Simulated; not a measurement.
# RaSe (rocksalt): a single-point run

Aim: a sound single-point run of RaSe (rocksalt). The structure is shown as the input types it.

Method: DFT PBEsol, scalar-relativistic, plane waves, PAW.

2 further runs of the same task are left out: 2 set aside as unsound or not needed.

**1. The system as given**

It takes space group Fm-3m (No. 225, cubic). The conventional cell has a = 6.748 Å, b = 6.748 Å, c = 6.748 Å, α = 90.00°, β = 90.00°, γ = 90.00°. Around Ra (site symmetry m-3m) lie 6 Se at 3.37 Å. Se (site symmetry m-3m) has 6 Ra at 3.37 Å as nearest neighbours.

As a file:

```
CELL_PARAMETERS angstrom
0.00000 3.37388 3.37388
3.37388 0.00000 3.37388
3.37388 3.37388 0.00000
ATOMIC_POSITIONS crystal
Ra 0.50000 0.50000 0.50000
Se 0.00000 0.00000 0.00000
```

**2. The run**

input.yaml

```yaml
crystal:
  lattice:
    - [0.0, 3.3738798065, 3.3738798065]
    - [3.3738798065, 0.0, 3.3738798065]
    - [3.3738798065, 3.3738798065, 0.0]
  atoms:
    - { symbol: Ra, position: [0.5, 0.5, 0.5] }
    - { symbol: Se, position: [0.0, 0.0, 0.0] }
basis:
  ecutwfc: "30 meV"
  ecutrho_ratio: 5
kpoints:
  mp_grid: { grid: [6, 6, 6] }
hamiltonian:
  xc: pbesol
scf:
  occupations: { method: gaussian, width: 0.05 }
  max_iter: 80
output:
  forces: true
  stress: true
```

Started as:

```bash
$ dft run input.yaml --threads 4 --pin off --max-ram 4096MiB --backend cpu --events-out ev --progress --plain --runs-dir out
```

What it wrote:

```text
Error: inconsistent input (basis.ecutwfc, kpoints): the smallest per-k basis holds n_pw = 0 plane waves (k-point 1, counted from 0 among those solved) but the deck needs at least 19 band(s) per channel, and no run solves more bands than the smallest per-k basis has plane waves; raise basis.ecutwfc until the smallest per-k basis, which caps the automatic band count, holds at least 19 plane waves
```

It took 0.07 s on 4 threads, shared host; peak memory 0.1 GiB.

**3. Diagnosis**

Nothing was computed: the input was turned down at the start. The line that matters: «inconsistent input (basis.ecutwfc, kpoints): the smallest per-k basis holds n_pw = 0 plane waves (k-point 1, counted from 0 among those solved) but the deck needs at least 19 band(s) per channel ...»

In the input, basis.ecutwfc is 30 meV. A slip in the unit of the value. At this value the smallest basis holds 0 plane waves, fewer than the 19 bands to be solved.

The cure: set basis.ecutwfc to 600.

**4. Second try**

Besides the cure, the input differs in scf.max_iter, output requests.

Edit input.yaml of step 2 so:

```diff
@@ -9,3 +9,3 @@
 basis:
-  ecutwfc: "30 meV"
+  ecutwfc: 600
   ecutrho_ratio: 5
@@ -17,3 +17,2 @@
   occupations: { method: gaussian, width: 0.05 }
-  max_iter: 80
 output:
@@ -21 +20,2 @@
   stress: true
+  eigenvalues: true
```

Started as:

```bash
$ dft run input.yaml --threads 4 --pin off --max-ram 4096MiB --backend cpu --events-out ev --progress --plain --runs-dir out
```

Excerpt of the output:

```text
[...]
Basis set: ecut = 600 eV, 2637 PW (Γ), exchange–correlation on 90×90×90 points (8 copies of the dense FFT grid, shifted against one another)
[...]
k-points: 16 of 216
[...]
SCF iter   1: F=—  HF=-20616.087848 eV  |F-HF|=—  |Δ(HF+E_count)|=         —  Δρ=6.57e-2  dr2=6.93e0  ethr=3.10e-3  ⟨swp⟩=8.4  Hψ=2031  notcnv=0
preconditioner: auto → none  [insulator: Δε(μ)=0.472 eV  Ē_g=11.069 eV  σ=0.050 eV  W_gap=1.00  n_scr=14 (ndim 8)  ℏωp=15.9 eV  f_vac=0.000  D(μ)=0.00/eV (n_scr^D=0)  ε∞_Penn≈3.1]
SCF iter   2: F=—  HF=-20613.789160 eV  |F-HF|=—  |Δ(HF+E_count)|=    2.30e0  Δρ=3.13e-2  dr2=9.99e-1  ethr=3.10e-3  ⟨swp⟩=4.2  Hψ=1009  notcnv=0
[...]
SCF iter   7: F=—  HF=-20613.419018 eV  |F-HF|=—  |Δ(HF+E_count)|=   2.63e-6  Δρ=1.44e-5  dr2=4.80e-7  ethr=1.94e-8  ⟨swp⟩=2.1  Hψ=453  notcnv=0
SCF iter   8: F=-20613.419018 eV  HF=-20613.419018 eV  |F-HF|=3.36e-8  |Δ(HF+E_count)|=   1.44e-7  Δρ=5.38e-6  dr2=4.23e-8  ethr=2.78e-10  ⟨swp⟩=7.6  Hψ=1903  notcnv=0
[...]
SCF converged after 8 iterations
Free energy (F): -20613.419018 eV
[...]
E sigma→0 (E₀):  -20613.419018 eV
Fermi energy:    8.597340 eV
[...]
  P = ⅓ Tr σ = -0.0136 GPa (-0.136 kbar)
[...]
```

Wall time 0.79 s (4 threads of an x86-64 CPU, shared host); peak memory 0.58 GiB.

**5. Outcome**

| quantity | value |
| --- | --- |
| first try | refused |
| cause | wrong unit |
| second try | converged, 8 SCF cycles |
| energy (zero set by the potentials) | -20613.4190 eV |
| pressure | -0.01 GPa |
| gap on the mesh | 2.07 eV |
| largest force | 0.000 eV/Å |

In words: The second try converges in 8 SCF cycles. The gap of the reference lacks spin-orbit coupling, though the cell holds Ra.

The gaps are Kohn-Sham values of a semilocal functional, not quasiparticle or optical gaps. Such gaps usually fall short of the measured ones.
